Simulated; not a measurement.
# GeBr4: from a guess to a relaxed structure, part 3 of 3

Where does this trial cell of GeBr4 go when cell and atoms are let free?

DFT PBE, scalar-relativistic, plane waves, PAW. The steps go on from the part before.

**4. Final relaxation**

The end of the coarse run is made exact in the group found at a tolerance of 0.06 Å and reduced to its primitive cell.

Contents of input.yaml:

```yaml
crystal:
  lattice:
    - [6.0367147564, 0.0, 0.0]
    - [-3.0183573782, 5.2279483344, 0.0]
    - [0.0, 0.0, 5.2833511179]
  atoms:
    - { symbol: Ge, position: [0.0, 0.0, 0.0] }
    - { symbol: Br, position: [0.0, 0.0, 0.5] }
    - { symbol: Br, position: [0.5, 0.0, 0.0] }
    - { symbol: Br, position: [0.0, 0.5, 0.0] }
    - { symbol: Br, position: [0.5, 0.5, 0.0] }
basis:
  ecutwfc: 420
kpoints:
  mp_grid: { grid: [6, 6, 8] }
hamiltonian:
  xc: pbe
scf:
  occupations: { method: gaussian, width: 0.1 }
output:
  forces: true
  stress: true
  eigenvalues: true
  write_density: true
  write_potential: true
  elf: true
  volumetric_format: npy
relax:
  adjacent_minimum: "off"
  f_tol: 0.01
  max_steps: 80
  cell: { stress_tol: 0.05 }
```

Launch:

```bash
dft run input.yaml --threads 1 --pin off --max-ram 2048MiB --backend cpu --events-out ev --progress --plain --runs-dir out
```

Standard output:

```text
Warning: RAYON_NUM_THREADS=1 ignored (pool sized by the plan → 1); use --threads N
Engine: dft, aarch64-unknown-linux-gnu
Pseudopotentials: kind: paw
Pseudopotential: Ge, paw, valence charge 14, recommended cutoff 420 eV (normal), Ge.paw
Pseudopotential: Br, paw, valence charge 7, recommended cutoff 420 eV (normal), Br.paw
Functional definition: PBE
  parameter kappa = 0.804
  parameter beta = 0.06672455060314922
  exchange = pbe_x(kappa = kappa, mu = beta*pi^2/3)
  correlation = pbe_c(beta = beta)
Crystal: 5 atoms, lattice volume = 166.741 Å³
Basis set: ecut = 420 eV, 3263 PW (Γ), exchange–correlation on 90×90×72 points (8 copies of the dense FFT grid, shifted against one another)
Bands: 26, of which v1, the nominal top of the filled ones, is band 21 counted from 1 (20 counted from 0)
Symmetry: 24 space group operations
Space group: P6/mmm (ITA 191), of the structure as read, at distance tolerance 5.5e-5 Å
k-points: 35 of 288
Non-local potential: Ge, projectors of the file, l = 0: 2, l = 1: 2, l = 2: 3, l = 3: 1
Non-local potential: Br, projectors of the file, l = 0: 2, l = 1: 2, l = 2: 2
PAW form: soft (Blöchl's): semilocal exchange-correlation on the pseudo side does not see the compensation charge
PAW one-centre angular grid: Ge, 590 points (default); XC on 64 Gauss nodes
PAW one-centre angular grid: Br, 110 points (default); XC on 64 Gauss nodes
Initial density: superposition of atomic densities (neutral atoms: chi_scale 0, normalization atom), corrected by the library's trained network
Initial wavefunctions: pseudopotential atomic-orbital guess
Functional: x = pbe(κ = 0.804, μ = 0.2195149727645171), c = pbe(β = 0.06672455060314922)
SCF iter   1: F=—  HF=-15427.960569 eV  |F-HF|=—  |Δ(HF+E_count)|=         —  Δρ=1.84e-3  dr2=6.52e-3  ethr=1.77e-3  ⟨swp⟩=8.1  Hψ=4597  notcnv=0
preconditioner: auto → LDOS  [metal: Δε(μ)=0.016 eV  Ē_g=9.192 eV  σ=0.100 eV  W_gap=0.09  n_scr=26 (ndim 8)  ℏωp=16.3 eV  f_vac=0.166  D(μ)=5.34/eV (n_scr^D=46)  β→1.0]
SCF iter   2: F=—  HF=-15427.958503 eV  |F-HF|=—  |Δ(HF+E_count)|=   2.07e-3  Δρ=4.00e-4  dr2=2.82e-4  ethr=1.55e-5  ⟨swp⟩=2.3  Hψ=2125  notcnv=0  defer=3
SCF iter   3: F=—  HF=-15427.958527 eV  |F-HF|=—  |Δ(HF+E_count)|=   2.37e-5  Δρ=3.38e-4  dr2=9.50e-5  ethr=6.71e-7  ⟨swp⟩=2.3  Hψ=1583  notcnv=0  defer=3
SCF iter   4: F=—  HF=-15427.958426 eV  |F-HF|=—  |Δ(HF+E_count)|=   1.00e-4  Δρ=6.41e-5  dr2=1.29e-5  ethr=2.26e-7  ⟨swp⟩=2.2  Hψ=1543  notcnv=0  defer=3
SCF iter   5: F=—  HF=-15427.958442 eV  |F-HF|=—  |Δ(HF+E_count)|=   1.55e-5  Δρ=1.63e-5  dr2=5.90e-7  ethr=3.07e-8  ⟨swp⟩=2.1  Hψ=1576  notcnv=0  defer=3
SCF iter   6: F=-15427.958442 eV  HF=-15427.958442 eV  |F-HF|=2.25e-9  |Δ(HF+E_count)|=   2.12e-8  Δρ=2.56e-6  dr2=1.16e-8  ethr=2.38e-10  ⟨swp⟩=12.9  Hψ=8003  notcnv=0
SCF 1 converged in 6 iterations: F = -15427.958442 eV  dr2 = 1.16e-8
relax step   1: F+E_penalty+E_count = -15427.95844196 eV  Δ(F+E_penalty+E_count) = +0.000e0 eV  max|allowed force component| = 4.838e-30 eV/Å  Δτ_max = 0.0000 Å  P = +0.992 GPa  Ω = 166.741 Å³  (6 SCF iters, dr2 threshold 1.00e-7 eV, accepted)
Crystal: 5 atoms, lattice volume = 172.318 Å³
Basis set: ecut = 420 eV, 3359 PW (Γ), exchange–correlation on 90×90×72 points (8 copies of the dense FFT grid, shifted against one another)
Initial density: handed on by an earlier stage of this run
Initial wavefunctions: those handed on with the density
iter 1 solved again at ethr=2.58e-5 eV; its pass at ethr=3.10e-3 eV (dr2=1.08e-2 eV) is discarded
SCF iter   1: F=—  HF=-15427.980221 eV  |F-HF|=—  |Δ(HF+E_count)|=         —  Δρ=1.26e-3  dr2=1.09e-2  ethr=2.58e-5  ⟨swp⟩=2.0  Hψ=4911  notcnv=0
preconditioner: auto → LDOS  [metal: Δε(μ)=0.015 eV  Ē_g=9.055 eV  σ=0.100 eV  W_gap=0.08  n_scr=26 (ndim 8)  ℏωp=16.0 eV  f_vac=0.174  D(μ)=5.53/eV (n_scr^D=46)  β→1.0]
SCF iter   2: F=—  HF=-15427.977300 eV  |F-HF|=—  |Δ(HF+E_count)|=   2.92e-3  Δρ=4.83e-4  dr2=3.06e-4  ethr=2.58e-5  ⟨swp⟩=2.5  Hψ=1543  notcnv=0
SCF iter   3: F=—  HF=-15427.977430 eV  |F-HF|=—  |Δ(HF+E_count)|=   1.30e-4  Δρ=3.11e-4  dr2=1.90e-4  ethr=7.29e-7  ⟨swp⟩=2.1  Hψ=1613  notcnv=0
SCF iter   4: F=—  HF=-15427.977253 eV  |F-HF|=—  |Δ(HF+E_count)|=   1.77e-4  Δρ=5.69e-5  dr2=3.98e-6  ethr=4.53e-7  ⟨swp⟩=2.1  Hψ=1529  notcnv=0
SCF iter   5: F=-15427.977250 eV  HF=-15427.977250 eV  |F-HF|=1.46e-7  |Δ(HF+E_count)|=   3.11e-6  Δρ=1.10e-5  dr2=2.22e-7  ethr=1.19e-9  ⟨swp⟩=13.8  Hψ=9326  notcnv=0
SCF 2 converged in 5 iterations: F = -15427.977250 eV  dr2 = 2.22e-7
relax step   2: F+E_penalty+E_count = -15427.97724988 eV  Δ(F+E_penalty+E_count) = -1.881e-2 eV  max|allowed force component| = 2.067e-30 eV/Å  Δτ_max = 0.0000 Å  P = +0.066 GPa  Ω = 172.318 Å³  energy of the carried Pulay correction = -3.841e-4 eV  (5 SCF iters, dr2 threshold 5.00e-7 eV, accepted)
Crystal: 5 atoms, lattice volume = 172.718 Å³
iter 1 solved again at ethr=2.35e-7 eV; its pass at ethr=3.10e-3 eV (dr2=9.86e-5 eV) is discarded
SCF iter   1: F=—  HF=-15427.977278 eV  |F-HF|=—  |Δ(HF+E_count)|=         —  Δρ=1.17e-4  dr2=9.48e-5  ethr=2.35e-7  ⟨swp⟩=2.1  Hψ=4757  notcnv=0
preconditioner: auto → LDOS  [metal: Δε(μ)=0.062 eV  Ē_g=9.002 eV  σ=0.100 eV  W_gap=0.31  n_scr=26 (ndim 8)  ℏωp=16.0 eV  f_vac=0.173  D(μ)=5.47/eV (n_scr^D=46)  β→1.0]
SCF iter   2: F=—  HF=-15427.977281 eV  |F-HF|=—  |Δ(HF+E_count)|=   2.97e-6  Δρ=3.90e-5  dr2=2.18e-6  ethr=2.26e-7  ⟨swp⟩=2.7  Hψ=1570  notcnv=0
SCF iter   3: F=—  HF=-15427.977340 eV  |F-HF|=—  |Δ(HF+E_count)|=   5.96e-5  Δρ=2.85e-5  dr2=1.43e-6  ethr=5.20e-9  ⟨swp⟩=2.1  Hψ=1615  notcnv=0
SCF iter   4: F=-15427.977339 eV  HF=-15427.977339 eV  |F-HF|=2.37e-8  |Δ(HF+E_count)|=   1.51e-6  Δρ=4.07e-6  dr2=2.01e-8  ethr=5.02e-11  ⟨swp⟩=9.4  Hψ=7605  notcnv=0
SCF 3 converged in 4 iterations: F = -15427.977339 eV  dr2 = 2.01e-8
relax step   3: F+E_penalty+E_count = -15427.97733893 eV  Δ(F+E_penalty+E_count) = -8.905e-5 eV  max|allowed force component| = 1.668e-29 eV/Å  Δτ_max = 0.0000 Å  P = +0.004 GPa  Ω = 172.718 Å³  energy of the carried Pulay correction = -4.115e-4 eV  (4 SCF iters, dr2 threshold 2.11e-8 eV, accepted)
Initial wavefunctions: pseudopotential atomic-orbital guess (no wavefunctions were taken with the density)
iter 1 solved again at ethr=4.73e-7 eV; its pass at ethr=3.10e-3 eV (dr2=1.99e-4 eV) is discarded
SCF iter   1: F=—  HF=-15427.967422 eV  |F-HF|=—  |Δ(HF+E_count)|=         —  Δρ=4.02e-4  dr2=1.02e-5  ethr=4.73e-7  ⟨swp⟩=3.9  Hψ=7142  notcnv=0
preconditioner: auto → LDOS  [metal: Δε(μ)=0.065 eV  Ē_g=8.988 eV  σ=0.100 eV  W_gap=0.32  n_scr=26 (ndim 8)  ℏωp=16.0 eV  f_vac=0.173  D(μ)=5.46/eV (n_scr^D=46)  β→1.0]
SCF iter   2: F=—  HF=-15427.977651 eV  |F-HF|=—  |Δ(HF+E_count)|=   1.02e-2  Δρ=3.25e-5  dr2=4.83e-6  ethr=2.43e-8  ⟨swp⟩=3.2  Hψ=2113  notcnv=0
SCF iter   3: F=—  HF=-15427.977598 eV  |F-HF|=—  |Δ(HF+E_count)|=   5.34e-5  Δρ=2.34e-5  dr2=6.16e-7  ethr=1.15e-8  ⟨swp⟩=3.0  Hψ=1783  notcnv=0
SCF iter   4: F=—  HF=-15427.977710 eV  |F-HF|=—  |Δ(HF+E_count)|=   1.13e-4  Δρ=7.11e-6  dr2=4.65e-8  ethr=1.47e-9  ⟨swp⟩=2.0  Hψ=1623  notcnv=0
SCF iter   5: F=—  HF=-15427.977711 eV  |F-HF|=—  |Δ(HF+E_count)|=   2.26e-7  Δρ=1.29e-6  dr2=3.27e-9  ethr=1.11e-10  ⟨swp⟩=2.0  Hψ=1541  notcnv=0
SCF iter   6: F=—  HF=-15427.977711 eV  |F-HF|=—  |Δ(HF+E_count)|=   5.61e-8  Δρ=2.40e-7  dr2=1.26e-10  ethr=7.78e-12  ⟨swp⟩=2.1  Hψ=1612  notcnv=0
SCF iter   7: F=-15427.977711 eV  HF=-15427.977711 eV  |F-HF|=3.64e-12  |Δ(HF+E_count)|=  4.73e-10  Δρ=6.15e-8  dr2=1.10e-11  ethr=1.00e-12  ⟨swp⟩=8.0  Hψ=5135  notcnv=0
SCF 4 converged in 7 iterations: F = -15427.977711 eV  dr2 = 1.10e-11
relax step   4: F+E_penalty+E_count = -15427.97771066 eV  Δ(F+E_penalty+E_count) = -3.717e-4 eV  max|allowed force component| = 2.853e-30 eV/Å  Δτ_max = 0.0000 Å  P = +0.002 GPa  Ω = 172.718 Å³  stress off target by 7.93e-3 GPa  SCF on the basis re-selected at this cell (its energy is not comparable with the rows above)  (7 SCF iters)
basis re-selected at this cell: Δ(F+E_penalty+E_count) = -3.717e-4 eV, ΔP = -0.002 GPa vs the last step (what re-selecting the basis moved, of the pressure what is left beyond the Pulay correction that the steps carried, after the strain that the cell walked since its last selection, with what the two solves' SCF thresholds leave and, on support functions, any second-order correction that the steps lacked; it is no measure of the basis error at this ecutwfc). This SCF's stress stands 7.93e-3 GPa from its target on what of the cell is left free (relax.cell.stress_tol is 5.00e-2 GPa) and its largest allowed force component is 2.85e-30 eV/Å (relax.f_tol is 1.00e-2 eV/Å): within both
SCF converged after 7 iterations
Free energy (F): -15427.977711 eV
Harris-Foulkes:  -15427.977711 eV  (|F-HF|=3.64e-12)
Internal energy: -15427.950396 eV  (E = F + TS)
E sigma→0 (E₀):  -15427.964053 eV
Entropy (-TS):   -0.027315 eV (-5.463 meV/atom)
Fermi energy:    1.996189 eV
--- Per-component energies (eV) ---
  E_band       = -343.458918
  E_kinetic    = 634.682574
  E_local      = -4292.468282  (includes V_loc(G=0)·N_el)
  E_nonlocal   = 693.115892
  E_hartree    = 1719.444555
  E_xc         = -1126.749050
  E_vxc        = -469.932316  (∫ρ·V_xc dr)
  E_paw        = -11000.633534  (= ΣΔE_a)
  E_vpaw       = -347.746287  (= ΣTr[D̂ρ^β])
  E_aug_tail   = 0.000357  (compensation charges beyond the density's cutoff)
  E_ewald      = -2055.342907
  E_smearing   = -0.027315  (= −TS)
  E_closure    = -0.000000  (closes the sum)
  Σ components = -15427.977711   (vs F -15427.977711, Δ=0.00e0)
--- Forces (eV/Å), atoms counted from 1 ---
  atom   1  Ge     0.00000000    -0.00000000     0.00000000
  atom   2  Br     0.00000000    -0.00000000     0.00000000
  atom   3  Br     0.00000000     0.00000000     0.00000000
  atom   4  Br     0.00000000     0.00000000     0.00000000
  atom   5  Br    -0.00000000     0.00000000     0.00000000
  max |Σ_I F_I| component: 6.77e-30 eV/Å
--- Stress (GPa, compression-positive) ---
        0.006565      -0.000000      -0.000000
       -0.000000       0.006565      -0.000000
       -0.000000      -0.000000      -0.007929
  P = ⅓ Tr σ = 0.0017 GPa (0.017 kbar)
--- Band table (eV; the first three rows and the last of 35) ---
  k-point 0: bands = ["-22.9882", "-22.9882", "-22.9370", "-22.9370", "-22.9346", "-13.3333", "-11.8962", "-11.7901", "-11.7901", "-4.5657", "-3.1318", "-2.7352", "-2.7352", "-2.4053", "-0.2524", "0.7380", "0.7380", "0.8433", "0.8433", "1.6965", "2.5375", "2.5375", "6.5773", "6.5773", "7.1787", "8.6931"]
  k-point 1: bands = ["-22.9882", "-22.9882", "-22.9370", "-22.9370", "-22.9344", "-13.3270", "-11.8941", "-11.7896", "-11.7896", "-4.8695", "-3.1299", "-2.7186", "-2.7186", "-1.9542", "-0.2328", "0.7026", "0.7026", "0.8257", "0.8257", "1.6972", "2.5280", "2.5280", "6.4786", "6.4786", "7.3788", "8.2990"]
  k-point 2: bands = ["-22.9882", "-22.9882", "-22.9371", "-22.9371", "-22.9337", "-13.3116", "-11.8887", "-11.7884", "-11.7884", "-5.3692", "-3.1254", "-2.6773", "-2.6773", "-1.1897", "0.0109", "0.6154", "0.6154", "0.7840", "0.7840", "1.6989", "2.5067", "2.5067", "6.3029", "6.3029", "6.7562", "7.9640"]
  k-point 34: bands = ["-22.9880", "-22.9880", "-22.9371", "-22.9371", "-22.9327", "-12.6087", "-12.6087", "-11.8778", "-11.8597", "-6.3963", "-1.5073", "-1.5073", "-0.5331", "-0.5331", "-0.4372", "0.0242", "0.0242", "0.6499", "1.0038", "1.0038", "1.6015", "2.1152", "4.0092", "4.0092", "4.0394", "9.7920"]
--- Relaxed structure (3 steps of the walk, 3 accepted, 1 SCFs on fresh bases) ---
  F+E_penalty+E_count = -15427.97771066 eV   max|allowed force component| = 2.853e-30 eV/Å   (the final SCF, on the basis selected at the relaxed cell)
  cell:  # Å, volume = 172.7183 Å³
    - [6.120755337684962, -1.3518877816179905e-32, -2.403995325416275e-18]
    - [-3.060377668842481, 5.300729612784377, 1.201997662708138e-18]
    - [-2.103984021532727e-18, 3.697425933712363e-34, 5.323504565358629]
  atoms:
    - { symbol: Ge, position: [-8.146776515348241e-36, 9.72782903364404e-36, 0.0] }
    - { symbol: Br, position: [0.0, 4.65669449006984e-35, 0.49999999999999994] }
    - { symbol: Br, position: [0.49999999999999994, 2.23912751129441e-35, 0.0] }
    - { symbol: Br, position: [2.7755575615628914e-17, 0.5, 0.0] }
    - { symbol: Br, position: [0.5, 0.5, -2.407412430484045e-35] }
```

It took 38 s on 1 thread of Arm Neoverse V1, shared host; peak memory 0.47 GiB.

The steps of the relaxation:

```
step  energy from step 1 (eV/cell)  largest force component (eV/Å)  pressure (GPa)  volume (Å³)
   1                        0.0000                          0.0000            0.99       166.74
   2                       -0.0188                          0.0000            0.07       172.32
   3                       -0.0189                          0.0000            0.00       172.72
   4                       -0.0193                          0.0000            0.00       172.72
```

Step 1 is the start. Step 4 repeats the geometry before it on a plane-wave basis chosen anew for that cell, so its energy need not be comparable with the rows above.

|  | before | after | change |
| --- | --- | --- | --- |
| a (Å) | 6.037 | 6.121 | +1.4 % |
| b (Å) | 6.037 | 6.121 | +1.4 % |
| c (Å) | 5.283 | 5.324 | +0.8 % |
| volume (Å³/atom) | 33.35 | 34.54 | +3.6 % |
| shortest distance (Å) | 2.642 | 2.662 | +0.8 % |
| space group (0.01 Å) | P6/mmm | P6/mmm | same |

The run keeps the 24 symmetry operations of the start, so it could not have lowered the symmetry.

Density in a lattice plane of the grid's cell (edges 6.12 and 6.12 Å, at 0.000 of the third edge), which holds Ge and Br.

Values in e/Å³, 12 rows by 12 columns:
```
 5.65  0.58  0.15  0.21  0.78  0.97  0.92  0.79  0.22  0.15  0.49  4.43
 0.34  0.15  0.11  0.20  0.51  0.74  0.52  0.21  0.11  0.14  0.31  0.49
 0.17  0.21  0.20  0.18  0.19  0.20  0.18  0.21  0.21  0.17  0.14  0.15
 0.58  0.78  0.51  0.19  0.11  0.20  0.53  0.79  0.56  0.21  0.11  0.22
 1.04  0.97  0.74  0.20  0.20  0.74  0.96  1.05  0.79  0.21  0.21  0.79
 0.13  0.92  0.52  0.18  0.53  0.96  0.16  0.96  0.53  0.18  0.52  0.92
 1.04  0.79  0.21  0.21  0.79  1.05  0.96  0.74  0.20  0.20  0.74  0.97
 0.58  0.22  0.11  0.21  0.56  0.79  0.53  0.20  0.11  0.19  0.51  0.78
 0.17  0.15  0.14  0.17  0.21  0.21  0.18  0.20  0.19  0.18  0.20  0.21
 0.34  0.49  0.31  0.14  0.11  0.21  0.52  0.74  0.51  0.20  0.11  0.15
 5.65  4.43  0.49  0.15  0.22  0.79  0.92  0.97  0.78  0.21  0.15  0.58
56.22  5.65  0.34  0.17  0.58  1.04  0.13  1.04  0.58  0.17  0.34  5.65
```
Columns run along the first of these edges and rows up along the second, over one cell in 12 and 12 even steps from the bottom left corner. Atoms in the plane (fractional): Ge at (1.00, 0.00), Br at (0.50, 0.00), Br at (1.00, 0.50), Br at (0.50, 0.50).

ELF in the same plane.

Ten even steps from ' ' (0.02) to '@' (0.86):
```
  ..--==--::==%%@@%%::    --%%@@##--::--==--..  
--====--..::++%%@@%%++==**@@@@##--..::--====::::
====::......==##%%@@%%%%%%%%++::....::--========
--::::......::++**######++--........::----====--
--==++++--::::::--==--::::::==++++==::::::::::::
##%%%%%%##==::........--++##%%%%%%##==::....::++
@@@@@@@@%%**--....::++##@@@@@@@@@@%%++::..--**@@
##++**%%@@##--..::**%%%%**++**@@@@%%==..--**@@@@
    ::##@@**::::++%%%%--    ::%%@@##::::**@@%%--
    ==%%%%==::==%%%%--      --%%%%==::==%%%%==  
  --%%@@**::::##@@%%::    --%%%%++::::**@@##::  
##@@@@**--..==%%@@@@**++**%%%%**::..--##@@%%**++
@@@@**--..::++%%@@@@@@@@@@##++::....--**%%@@@@@@
##++::....::==##%%%%%%##++--........::==##%%%%%%
--::::::::::::==++++==::::::--==--::::::--++++==
----====----::........--++######**++::......::::
==========--::....::++%%%%%%%%@@%%##==......::==
--::::====--::..--##@@@@**==++%%@@%%++::..--====
    ..--==--::--##@@%%--    ::%%@@%%==::--==--..
==  ..====::--**@@@@==      ==@@@@**--::====..  
```
Columns run along the first of these edges and rows up along the second, over one cell in 24 and 20 even steps from the bottom left corner. Atoms in the plane (fractional): Ge at (1.00, 0.00), Br at (0.50, 0.00), Br at (1.00, 0.50), Br at (0.50, 0.50).

Both are smooth fields of the valence electrons: close to the nuclei they are not physical.

Outside the cores ELF peaks at 0.93 beside Br, off the lines to its neighbours, 0.8 Å from Br.

**5. Variant: xc pbesol, lower_state_search standard, ecutwfc left out**

Contents of input.yaml:

```yaml
crystal:
  lattice:
    - [6.1207553377, 0.0, 0.0]
    - [-3.0603776688, 5.3007296128, 0.0]
    - [0.0, 0.0, 5.3235045654]
  atoms:
    - { symbol: Ge, position: [0.0, 0.0, 0.0] }
    - { symbol: Br, position: [0.0, 0.0, 0.5] }
    - { symbol: Br, position: [0.5, 0.0, 0.0] }
    - { symbol: Br, position: [0.0, 0.5, 0.0] }
    - { symbol: Br, position: [0.5, 0.5, 0.0] }
kpoints:
  mp_grid: { grid: [6, 6, 8] }
hamiltonian:
  xc: pbesol
scf:
  occupations: { method: gaussian, width: 0.1 }
  lower_state_search: standard
output:
  forces: true
  eigenvalues: true
  stress: true
```

Launch:

```bash
dft run input.yaml --threads 1 --pin off --max-ram 2048MiB --backend cpu --events-out ev --progress --plain --runs-dir out
```

Standard output, shortened:

```text
Warning: RAYON_NUM_THREADS=1 ignored (pool sized by the plan → 1); use --threads N
[...]
[... 3 set-up lines as earlier in the session ...]
Functional definition: PBEsol
[...]
Crystal: 5 atoms, lattice volume = 172.718 Å³
[...]
  atom   2  Br     0.00000000    -0.00000000     0.00000000
  atom   3  Br     0.00000000     0.00000000     0.00000000
  atom   4  Br    -0.00000000     0.00000000     0.00000000
  atom   5  Br     0.00000000    -0.00000000     0.00000000
[...]
--- Stress (GPa, compression-positive) ---
       -2.052954      -0.000000       0.000000
       -0.000000      -2.052954       0.000000
        0.000000       0.000000      -1.283146
  P = ⅓ Tr σ = -1.7964 GPa (-17.964 kbar)
--- Band table (eV; the first three rows and the last of 35) ---
[... band rows left out ...]
[...]
```

It took 7.6 s on 1 thread of Arm Neoverse V1, shared host; peak memory 0.44 GiB.

```tsv
run	ending	energy change	pressure (GPa)	gap (eV)	force (eV/Å)	cycles	time
step 4	converged	-	0.0	0.00	0.00	-	38 s
variant	converged	not comparable	-1.8	0.00	0.00	6	7.6 s
```

After a change of functional the difference of the totals has no physical meaning; the pressure goes from 0.0 to -1.8 GPa. The search for lower states changed too.

**6. Results**

This closing draws on all 3 parts. Changes of volume or cell count from the first structure of part 1.

```
                              quantity                                                                       value
symmetry at the end (tolerance 0.05 Å)                                                space group P6/mmm (No. 191)
                     conventional cell  a = 6.121 Å, b = 6.121 Å, c = 5.324 Å, α = 90.00°, β = 90.00°, γ = 120.00°
                                volume                                                               34.54 Å³/atom
              energy over the elements                                                               -0.05 eV/atom
                       gap on the mesh                                                                none (metal)
```

The space group P6/mmm (No. 191) is kept, and the volume per atom shrinks by 15.5 % from the first guess. It lies below the elements, which doesn't yet make it stable: competing phases were not computed in this session. No finished test with a distortion of lower symmetry is shown, so the end may be a saddle point.
